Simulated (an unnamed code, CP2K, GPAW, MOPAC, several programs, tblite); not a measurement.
# What cheap methods get right for Al2BiAs, part 2 of 2

Al2BiAs is computed with 9 methods, from the cheapest up to r2SCAN.

Several programs; a static lattice, no spin polarisation. The steps go on from the part before.

### Step 6. PBE/SZV (small basis, CP2K 2026.2)

The input, run.inp:

```
&GLOBAL
 PROJECT run
 RUN_TYPE ENERGY_FORCE
 PRINT_LEVEL LOW
&END GLOBAL
&FORCE_EVAL
 METHOD QS
 STRESS_TENSOR ANALYTICAL
 &DFT
  BASIS_SET_FILE_NAME BASIS_MOLOPT
  POTENTIAL_FILE_NAME GTH_POTENTIALS
  &QS
   EXTRAPOLATION USE_GUESS
  &END QS
  &MGRID
   CUTOFF 350
   REL_CUTOFF 50
  &END MGRID
  &XC
   &XC_FUNCTIONAL PBE
   &END XC_FUNCTIONAL
  &END XC
  &KPOINTS
   SCHEME MONKHORST-PACK 5 5 5
   SYMMETRY F
   FULL_GRID F
  &END KPOINTS
  &SCF
   ADDED_MOS 14
   EPS_SCF 1e-6
   MAX_SCF 80
   &DIAGONALIZATION
   &END DIAGONALIZATION
   &MIXING
    METHOD BROYDEN_MIXING
    ALPHA 0.3
   &END MIXING
   &SMEAR
    METHOD FERMI_DIRAC
    ELECTRONIC_TEMPERATURE [K] 232
   &END SMEAR
   &PRINT
    &ITERATION_INFO
    &END ITERATION_INFO
   &END PRINT
  &END SCF
  &PRINT
   &BAND_STRUCTURE
    FILE_NAME bands.bs
    ADDED_MOS 6
    &KPOINT_SET
     UNITS B_VECTOR
     SPECIAL_POINT 0.00000000 0.00000000 0.00000000
     NPOINTS 0
    &END KPOINT_SET
    &KPOINT_SET
     UNITS B_VECTOR
     SPECIAL_POINT 0.00000000 0.00000000 0.50000000
     NPOINTS 0
    &END KPOINT_SET
    &KPOINT_SET
     UNITS B_VECTOR
     SPECIAL_POINT 0.25000000 0.25000000 0.25000000
     NPOINTS 0
    &END KPOINT_SET
    &KPOINT_SET
     UNITS B_VECTOR
     SPECIAL_POINT 0.00000000 0.50000000 0.00000000
     NPOINTS 0
    &END KPOINT_SET
    &KPOINT_SET
     UNITS B_VECTOR
     SPECIAL_POINT 0.50000000 0.50000000 -0.50000000
     NPOINTS 0
    &END KPOINT_SET
    &KPOINT_SET
     UNITS B_VECTOR
     SPECIAL_POINT 0.31347610 0.68652390 -0.31347610
     NPOINTS 0
    &END KPOINT_SET
    &KPOINT_SET
     UNITS B_VECTOR
     SPECIAL_POINT -0.31347610 0.31347610 0.31347610
     NPOINTS 0
    &END KPOINT_SET
    &KPOINT_SET
     UNITS B_VECTOR
     SPECIAL_POINT -0.12695219 0.12695219 0.50000000
     NPOINTS 0
    &END KPOINT_SET
    &KPOINT_SET
     UNITS B_VECTOR
     SPECIAL_POINT 0.50000000 0.50000000 -0.12695219
     NPOINTS 0
    &END KPOINT_SET
    &KPOINT_SET
     UNITS B_VECTOR
     SPECIAL_POINT 0.25000000 0.00000000 0.00000000
     NPOINTS 0
    &END KPOINT_SET
    &KPOINT_SET
     UNITS B_VECTOR
     SPECIAL_POINT 0.00000000 0.25000000 0.00000000
     NPOINTS 0
    &END KPOINT_SET
    &KPOINT_SET
     UNITS B_VECTOR
     SPECIAL_POINT 0.00000000 0.00000000 0.25000000
     NPOINTS 0
    &END KPOINT_SET
    &KPOINT_SET
     UNITS B_VECTOR
     SPECIAL_POINT 0.25000000 0.25000000 0.00000000
     NPOINTS 0
    &END KPOINT_SET
    &KPOINT_SET
     UNITS B_VECTOR
     SPECIAL_POINT 0.25000000 0.00000000 0.25000000
     NPOINTS 0
    &END KPOINT_SET
    &KPOINT_SET
     UNITS B_VECTOR
     SPECIAL_POINT 0.00000000 0.25000000 0.25000000
     NPOINTS 0
    &END KPOINT_SET
   &END BAND_STRUCTURE
  &END PRINT
 &END DFT
 &SUBSYS
  &CELL
   A 7.33913254 0.00000000 0.00000000
   B 2.39569943 6.93710968 0.00000000
   C -4.86741599 -3.46855484 4.25913787
  &END CELL
  &COORD
   SCALED
   As 0.00000000 -0.00000000 -0.00000000
   Al 0.62500000 0.66009652 0.53509652
   As 0.25000000 0.75000000 0.50000000
   Al 0.91009652 0.37500000 0.03509652
   Bi 0.50000000 0.50000000 0.00000000
   Al 0.12500000 0.08990348 0.46490348
   Bi 0.75000000 0.25000000 0.50000000
   Al 0.33990348 0.87500000 -0.03509652
  &END COORD
  &KIND As
   BASIS_SET SZV-MOLOPT-SR-GTH
   POTENTIAL GTH-PBE
  &END KIND
  &KIND Al
   BASIS_SET SZV-MOLOPT-SR-GTH
   POTENTIAL GTH-PBE
  &END KIND
  &KIND Bi
   BASIS_SET SZV-MOLOPT-SR-GTH
   POTENTIAL GTH-PBE
  &END KIND
 &END SUBSYS
 &PRINT
  &STRESS_TENSOR
  &END STRESS_TENSOR
  &FORCES
  &END FORCES
 &END PRINT
&END FORCE_EVAL
```

Launch:

```sh
$ cp2k.psmp -i run.inp
```

The log of the run (excerpt; [...] marks lines left out):

```text
[...]
 CP2K| version string:                                       CP2K version 2026.2
[...]
                             - Atoms:                                          8
[...]
                             - Spherical basis functions:                     32
[...]
 Number of electrons:                                                         32
[...]
     1 NoMix/Diag. 0.30E+00     1.29850773       -31.7358751001 -3.17E+01
[...]
    12 Broy./Diag. 0.30E+00     0.00000018       -31.9273114105  2.73E-06
  *** SCF run converged in    12 steps ***
[...]
  Overlap energy of the core charge distribution:               0.00000000040231
  Self energy of the core charge distribution:                -73.00570170580296
  Core Hamiltonian energy:                                     15.88869654893973
  Hartree energy:                                              34.30857386738397
  Exchange-correlation energy:                                 -9.11888012139698
  Electronic entropic energy:                                  -0.00000000000023
  Fermi energy:                                                 0.16799604422389
  Total energy:                                               -31.92731141047417
  Total energy (extrapolated to T->0):                        -31.92731141047405
[...]
 ENERGY| Total FORCE_EVAL ( QS ) energy [hartree]            -31.927306293522978
 FORCES| Atomic forces [hartree/bohr]
 FORCES|   Atom     x               y               z               |f|
 FORCES|      1  1.97421304E-07  1.87999490E-07  8.92212020E-08   2.86843864E-07
 FORCES|      2  2.28695287E-03 -3.20956090E-03 -3.94086723E-03   5.57331761E-03
 FORCES|      3  1.56154201E-07  3.66818923E-07  5.39220356E-08   4.02303172E-07
 FORCES|      4 -2.28705451E-03  3.20941350E-03 -3.94095328E-03   5.57333527E-03
 FORCES|      5 -1.73835466E-07 -1.06842193E-07 -2.28026167E-08   2.05314351E-07
 FORCES|      6 -2.28709598E-03  3.20937837E-03  3.94088668E-03   5.57328497E-03
 FORCES|      7  4.51754699E-08 -1.72664393E-07 -5.46966980E-08   1.86669613E-07
 FORCES|      8  2.28697219E-03 -3.20950580E-03  3.94086803E-03   5.57329437E-03
 FORCES| Sum    -5.06695522E-10  4.66963138E-10 -1.56115786E-10
 FORCES| Total atomic force                                       7.06517561E-10
[...]
```

Gap 0.87 eV; pressure 3.5 GPa.

Further single points at scaled volumes (the reference cell, shape and fractional coordinates held; logs not shown):

```
volume (Å³/atom)  energy (meV/atom, from the lowest)
           23.85                               190.6
           25.48                                75.6
           27.11                                16.9
           28.73                                 0.0
           30.36                                13.8
```

A third-order Birch-Murnaghan fit gives V₀ = 28.73 Å³ an atom and B₀ = 53 GPa, with shape and fractional coordinates held.

### Step 7. coarse PBE (low cutoff and mesh, the unnamed code)

The input, input.yaml:

```yaml
crystal:
  lattice:
    - [-3.0116652693, 3.0116652693, 5.9768395534]
    - [3.0116652693, -3.0116652693, 5.9768395534]
    - [3.0116652693, 3.0116652693, -5.9768395534]
  atoms:
    - { symbol: As, position: [0.0, 0.0, 0.0] }
    - { symbol: Al, position: [0.625, 0.6600965174, 0.5350965174] }
    - { symbol: As, position: [0.25, 0.75, 0.5] }
    - { symbol: Al, position: [0.9100965174, 0.375, 0.0350965174] }
    - { symbol: Bi, position: [0.5, 0.5, 0.0] }
    - { symbol: Al, position: [0.125, 0.0899034826, 0.4649034826] }
    - { symbol: Bi, position: [0.75, 0.25, 0.5] }
    - { symbol: Al, position: [0.3399034826, 0.875, -0.0350965174] }
kpoints:
  mp_grid: { grid: [2, 2, 2] }
  band_path:
    path:
      - [0.0, 0.0, 0.0]
      - [0.0, 0.0, 0.5]
      - [0.25, 0.25, 0.25]
      - [0.0, 0.5, 0.0]
      - [0.5, 0.5, -0.5]
      - [0.313476097, 0.686523903, -0.313476097]
      - [-0.313476097, 0.313476097, 0.313476097]
      - [-0.126952194, 0.126952194, 0.5]
      - [0.5, 0.5, -0.126952194]
    npoints: 1
hamiltonian:
  xc: pbe
scf:
  occupations: { method: fermi_dirac, width: 0.02 }
  n_extra_bands: 6
output:
  forces: true
  stress: true
  eigenvalues: true
basis:
  ecutwfc: 260
```

Launch:

```sh
$ dft run input.yaml --threads 2 --pin off --max-ram 3686MiB --backend cpu --events-out ev --progress --plain --runs-dir out
```

The log of the run (excerpt; [...] marks lines left out):

```text
Warning: basis.ecutwfc = 260 eV is below the records' recommended 420 eV, and the density's cutoff is lower with it unless basis.ecutrho_ratio is high enough to keep the records' density cutoff: compare with a run at a higher cutoff
Warning: RAYON_NUM_THREADS=2 ignored (pool sized by the plan → 2); use --threads N
scf.n_extra_bands = 6 over 36 filled bands (N_el = 72.0): the run solves 42 bands
[...]
Pseudopotentials: kind: paw
Pseudopotential: As, paw, valence charge 15, recommended cutoff 420 eV (normal), As.paw
Pseudopotential: Al, paw, valence charge 3, recommended cutoff 420 eV (normal), Al.paw
Pseudopotential: Bi, paw, valence charge 15, recommended cutoff 420 eV (normal), Bi.paw
Functional definition: PBE
[...]
Crystal: 8 atoms, lattice volume = 216.843 Å³
Basis set: ecut = 260 eV, 2087 PW (Γ), exchange–correlation on 80×80×80 points (8 copies of the dense FFT grid, shifted against one another)
Bands: 42, of which v1, the nominal top of the filled ones, is band 36 counted from 1 (35 counted from 0)
[...]
SCF iter   7: F=-36653.751505 eV  HF=-36653.751505 eV  |F-HF|=4.79e-8  |Δ(HF+E_count)|=   1.36e-6  Δρ=3.32e-6  dr2=2.88e-8  ethr=1.39e-10  ⟨swp⟩=7.8  Hψ=742  notcnv=0
[...]
NSCF: frozen V_eff on 9 k-points
SCF converged after 7 iterations
Free energy (F): -36653.751505 eV
[...]
E sigma→0 (E₀):  -36653.751505 eV
Entropy (-TS):   -0.000000 eV (-0.000 meV/atom)
Fermi energy:    6.932887 eV
[...]
--- Forces (eV/Å), atoms counted from 1 ---
  atom   1  As     0.00000000     0.00000000     0.00000000
  atom   2  Al     0.04198576     0.00000000     0.00000000
  atom   3  As    -0.00000000     0.00000000    -0.00000000
  atom   4  Al    -0.00000000     0.04198576    -0.00000000
  atom   5  Bi     0.00000000    -0.00000000     0.00000000
  atom   6  Al    -0.04198576     0.00000000    -0.00000000
  atom   7  Bi     0.00000000     0.00000000     0.00000000
  atom   8  Al    -0.00000000    -0.04198576     0.00000000
[...]
--- Stress (GPa, compression-positive) ---
        1.983301       0.000000       0.000000
       -0.000000       1.983301      -0.000000
        0.000000      -0.000000       1.276863
  P = ⅓ Tr σ = 1.7478 GPa (17.478 kbar)
--- Band table (eV) ---
[...]
```

Wall time 2.1 s (2 threads of Arm Neoverse V2, shared host); peak memory 0.36 GiB.

Gap 0.58 eV; pressure 1.7 GPa.

Further single points at scaled volumes (the reference cell, shape and fractional coordinates held; logs not shown):

```
volume (Å³/atom)  energy (meV/atom, from the lowest)
           24.94                                55.3
           26.02                                25.7
           27.11                                 0.0
           28.19                                 1.5
           29.27                                 5.5
           30.36                                19.5
```

No fit is made from these points.

### Step 8. r2SCAN (plane waves, the unnamed code)

Changes to input.yaml since step 7:

```diff
@@ -15,3 +15,3 @@
 kpoints:
-  mp_grid: { grid: [2, 2, 2] }
+  mp_grid: { grid: [6, 6, 6] }
   band_path:
@@ -29,5 +29,5 @@
 hamiltonian:
-  xc: pbe
+  xc: r2scan
 scf:
-  occupations: { method: fermi_dirac, width: 0.02 }
+  occupations: { method: fixed }
   n_extra_bands: 6
@@ -37,3 +37 @@
   eigenvalues: true
-basis:
-  ecutwfc: 260
```

Launch:

```sh
$ dft run input.yaml --threads 2 --pin off --max-ram 3686MiB --backend cpu --events-out ev --progress --plain --runs-dir out
```

The log of the run:

```text
Warning: RAYON_NUM_THREADS=2 ignored (pool sized by the plan → 2); use --threads N
scf.n_extra_bands = 6 over 36 filled bands (N_el = 72.0): the run solves 42 bands
Engine: dft, aarch64-unknown-linux-gnu
[... 1 set-up line as earlier in the session ...]
Pseudopotential: As, paw, valence charge 15, recommended cutoff 500 eV (meta_gga), As.paw
Pseudopotential: Al, paw, valence charge 3, recommended cutoff 500 eV (meta_gga), Al.paw
Pseudopotential: Bi, paw, valence charge 15, recommended cutoff 500 eV (meta_gga), Bi.paw
Functional definition: r2SCAN
  parameter k0 = 0.174
  parameter k1 = 0.065
  parameter a1 = 4.9479
  exchange = r2scan_x(k0 = k0, k1 = k1, a1 = a1)
  correlation = r2scan_c
Crystal: 8 atoms, lattice volume = 216.843 Å³
Basis set: ecut = 500 eV, 5501 PW (Γ), exchange–correlation on 216×216×216 points (64 copies of the dense FFT grid, shifted against one another)
Bands: 42, of which v1, the nominal top of the filled ones, is band 36 counted from 1 (35 counted from 0)
Symmetry: 8 space group operations
Space group: I-42d (ITA 122), of the structure as read, at distance tolerance 6.0e-5 Å
k-points: 30 of 216 (time reversal used)
Non-local potential: As, projectors of the file, l = 0: 2, l = 1: 2, l = 2: 3, l = 3: 1
Non-local potential: Al, projectors of the file, l = 0: 2, l = 1: 2, l = 2: 1
Non-local potential: Bi, projectors of the file, l = 0: 2, l = 1: 2, l = 2: 2, l = 3: 2
PAW form: soft (Blöchl's): semilocal exchange-correlation on the pseudo side does not see the compensation charge
PAW frozen core: As, regenerated for the run's functional (the file was generated under x = pbe(κ = 0.804, μ = 0.2195149727645171), c = pbe(β = 0.06672455060314922))
PAW frozen core: Al, regenerated for the run's functional (the file was generated under x = pbe(κ = 0.804, μ = 0.2195149727645171), c = pbe(β = 0.06672455060314922))
PAW frozen core: Bi, regenerated for the run's functional (the file was generated under x = pbe(κ = 0.804, μ = 0.2195149727645171), c = pbe(β = 0.06672455060314922))
PAW one-centre angular grid: As, 590 points (default); XC on 160 Gauss nodes
PAW one-centre angular grid: Al, 302 points (default); XC on 160 Gauss nodes
PAW one-centre angular grid: Bi, 590 points (default); XC on 160 Gauss nodes
Initial density: superposition of atomic densities (neutral atoms: chi_scale 0, normalization atom), corrected by the library's trained network
Initial wavefunctions: pseudopotential atomic-orbital guess
Functional: x = r2scan, c = r2scan; τ floored in thin density (d = 2e-4 eV/Å³)
SCF iter   1: F=—  HF=-36715.103247 eV  |F-HF|=—  |Δ(HF+E_count)|=         —  Δρ=3.12e-3  dr2=3.58e-2  dr2_τ=2.67e-2  ethr=1.77e-3  ⟨swp⟩=5.2  Hψ=4667  notcnv=0  defer=106
preconditioner: auto → Resta (q_TF=auto, 2.270 Å⁻¹)  ε∞=4.2  [insulator: Δε(μ)=1.108 eV  Ē_g=8.020 eV  n_scr=36 (ndim 8)  ℏωp=14.3 eV  f_vac=0.007  ε∞_Penn≈4.2]
SCF iter   2: F=—  HF=-36715.170724 eV  |F-HF|=—  |Δ(HF+E_count)|=   6.75e-2  Δρ=1.88e-3  dr2=1.25e-2  dr2_τ=9.88e-5  ethr=4.97e-5  ⟨swp⟩=3.0  Hψ=2699  notcnv=0  defer=120
SCF iter   3: F=—  HF=-36715.168569 eV  |F-HF|=—  |Δ(HF+E_count)|=   2.16e-3  Δρ=7.21e-4  dr2=1.62e-3  dr2_τ=2.68e-5  ethr=1.74e-5  ⟨swp⟩=2.4  Hψ=1766  notcnv=0  defer=120
SCF iter   4: F=—  HF=-36715.168260 eV  |F-HF|=—  |Δ(HF+E_count)|=   3.09e-4  Δρ=2.22e-4  dr2=1.24e-4  dr2_τ=2.16e-6  ethr=2.25e-6  ⟨swp⟩=2.0  Hψ=2351  notcnv=0  defer=120
SCF iter   5: F=—  HF=-36715.168277 eV  |F-HF|=—  |Δ(HF+E_count)|=   1.71e-5  Δρ=5.53e-5  dr2=1.12e-5  dr2_τ=2.23e-7  ethr=1.72e-7  ⟨swp⟩=2.0  Hψ=1578  notcnv=0  defer=116
SCF iter   6: F=—  HF=-36715.168276 eV  |F-HF|=—  |Δ(HF+E_count)|=   1.31e-6  Δρ=1.33e-5  dr2=4.32e-7  dr2_τ=1.21e-8  ethr=1.55e-8  ⟨swp⟩=2.0  Hψ=1691  notcnv=0  defer=62
SCF iter   7: F=-36715.168276 eV  HF=-36715.168276 eV  |F-HF|=1.63e-9  |Δ(HF+E_count)|=   3.96e-7  Δρ=2.48e-6  dr2=1.35e-8  dr2_τ=2.77e-10  ethr=1.39e-10  ⟨swp⟩=14.0  Hψ=6994  notcnv=0
SCF 1 converged in 7 iterations: F = -36715.168276 eV  dr2 = 1.35e-8
NSCF: frozen V_eff on 9 k-points
SCF converged after 7 iterations
Free energy (F): -36715.168276 eV
Harris-Foulkes:  -36715.168276 eV  (|F-HF|=1.63e-9)
Internal energy: -36715.168276 eV  (E = F + TS)
E sigma→0 (E₀):  -36715.168276 eV
Fermi energy:    6.431333 eV
--- Per-component energies (eV) ---
  E_band       = -859.010470
  E_kinetic    = 901.558654
  E_local      = -7972.660083  (includes V_loc(G=0)·N_el)
  E_nonlocal   = -182.304704
  E_hartree    = 3564.581061
  E_xc         = -572.771922
  E_vxc        = -599.914919  (∫ρ·V_xc dr)
  E_paw        = -26968.764933  (= ΣΔE_a)
  E_vpaw       = -169.729148  (= ΣTr[D̂ρ^β])
  E_aug_tail   = -0.000572  (compensation charges beyond the density's cutoff)
  E_vtau       = 34.878196  (kinetic-family band-sum trace: ∫τ·v_τ [+ j·A + Jᵃ·Aᵃ] dr)
  E_ewald      = -5483.401623
  E_core_change = -1.404153  (= ΣΔE_core)
  E_smearing   = -0.000000  (= −TS)
  E_closure    = 0.000000  (closes the sum)
  Σ components = -36715.168276   (vs F -36715.168276, Δ=0.00e0)
--- Forces (eV/Å), atoms counted from 1 ---
  atom   1  As    -0.00000000    -0.00000000    -0.00000000
  atom   2  Al    -0.00023905     0.00000000    -0.00000000
  atom   3  As    -0.00000000     0.00000000     0.00000000
  atom   4  Al    -0.00000000    -0.00023905     0.00000000
  atom   5  Bi    -0.00000000     0.00000000     0.00000000
  atom   6  Al     0.00023905    -0.00000000     0.00000000
  atom   7  Bi    -0.00000000    -0.00000000    -0.00000000
  atom   8  Al    -0.00000000     0.00023905    -0.00000000
  max |Σ_I F_I| component: 4.50e-17 eV/Å
--- Stress (GPa, compression-positive) ---
       -0.003091       0.000000       0.000000
        0.000000      -0.003091       0.000000
        0.000000      -0.000000      -0.002531
  P = ⅓ Tr σ = -0.0029 GPa (-0.029 kbar)
--- Band table (eV; the first three rows and the last of 30) ---
[... 4 lines left out ...]
```

Wall time 30 s (2 threads of Arm Neoverse V2, shared host); peak memory 1.1 GiB.

Gap 1.15 eV; pressure 0.0 GPa.

An earlier relaxation at this level, not shown, gives 27.11 Å³ an atom.

Further single points at scaled volumes (its own cell, shape and fractional coordinates held; logs not shown):

```
volume (Å³/atom)  energy (meV/atom, from the lowest)
           25.48                                19.9
           26.29                                 4.7
           27.11                                 0.0
           27.92                                 4.2
           28.73                                16.0
```

A third-order Birch-Murnaghan fit gives V₀ = 27.10 Å³ an atom and B₀ = 58 GPa, with shape and fractional coordinates held.

### Step 9. Cost against accuracy

Run the same way but not shown above: GLLB-SC, PBE.

Gap and time are those of the single point on the reference cell; the volume comes from each method's relaxation, or else from its energy curve; the modulus is at fixed shape. Times are rough (shared host). GLLB-SC's gap includes its derivative discontinuity.

```
           method                 kind  gap (eV)  volume (Å³/atom)  B₀ (GPa)  atoms computed  CPU time
              PM7       semi-empirical      3.92                 –         –              64         –
GFN1-xTB (tblite)        tight binding      0.27             28.83        44              64         –
GFN2-xTB (tblite)        tight binding      1.12             27.81        54              64         –
         PBE/DZVP          small basis      0.73             28.03        51               8         –
          PBE/SZV          small basis      0.87             28.73        53               8         –
       coarse PBE  low cutoff and mesh      0.58                 –         –               8     4.1 s
          GLLB-SC      model potential      1.54                 –         –               8         –
              PBE          plane waves      0.64             27.89        51               8      28 s
           r2SCAN          plane waves      1.15             27.11        58               8      59 s
```

### Step 10. Outcome

This closing draws on all 2 parts.

| quantity | value |
| --- | --- |
| r2SCAN | gap 1.15 eV, 27.11 Å³/atom, B₀ 58 GPa |
| gap: nearest and farthest of the other methods | GFN2-xTB (tblite) (-0.03 eV), PM7 (+2.77 eV) |
| volume: nearest and farthest of the other methods | GFN2-xTB (tblite) (+2.6 %), GFN1-xTB (tblite) (+6.4 %) |
| bulk modulus: nearest and farthest of the other methods | GFN2-xTB (tblite), PBE/SZV (about 8 % off); GFN1-xTB (tblite) (-25 %) |

What this shows: For the gap, of the 7 methods compared (full PBE left aside), GFN2-xTB (tblite) comes nearest to r2SCAN and PM7 is farthest. For the volume, of the 4 methods compared (full PBE left aside), GFN2-xTB (tblite) comes nearest to r2SCAN and GFN1-xTB (tblite) is farthest. For the bulk modulus (full PBE left aside), GFN2-xTB (tblite), PBE/SZV tie for nearest to r2SCAN; GFN1-xTB (tblite) is farthest. A minimal basis or a coarse cutoff and mesh shifts results by its own error, so closeness to r2SCAN can be chance. Cluster runs see only the k-points that fold onto the zone centre, so their gaps can miss the band edges. GLLB-SC is compared with its derivative discontinuity added. No volume is given for PM7, coarse PBE, which can hide a larger miss. r2SCAN is a yardstick, not the truth: it usually gives gaps below the measured ones. Spin-orbit coupling is left out throughout.
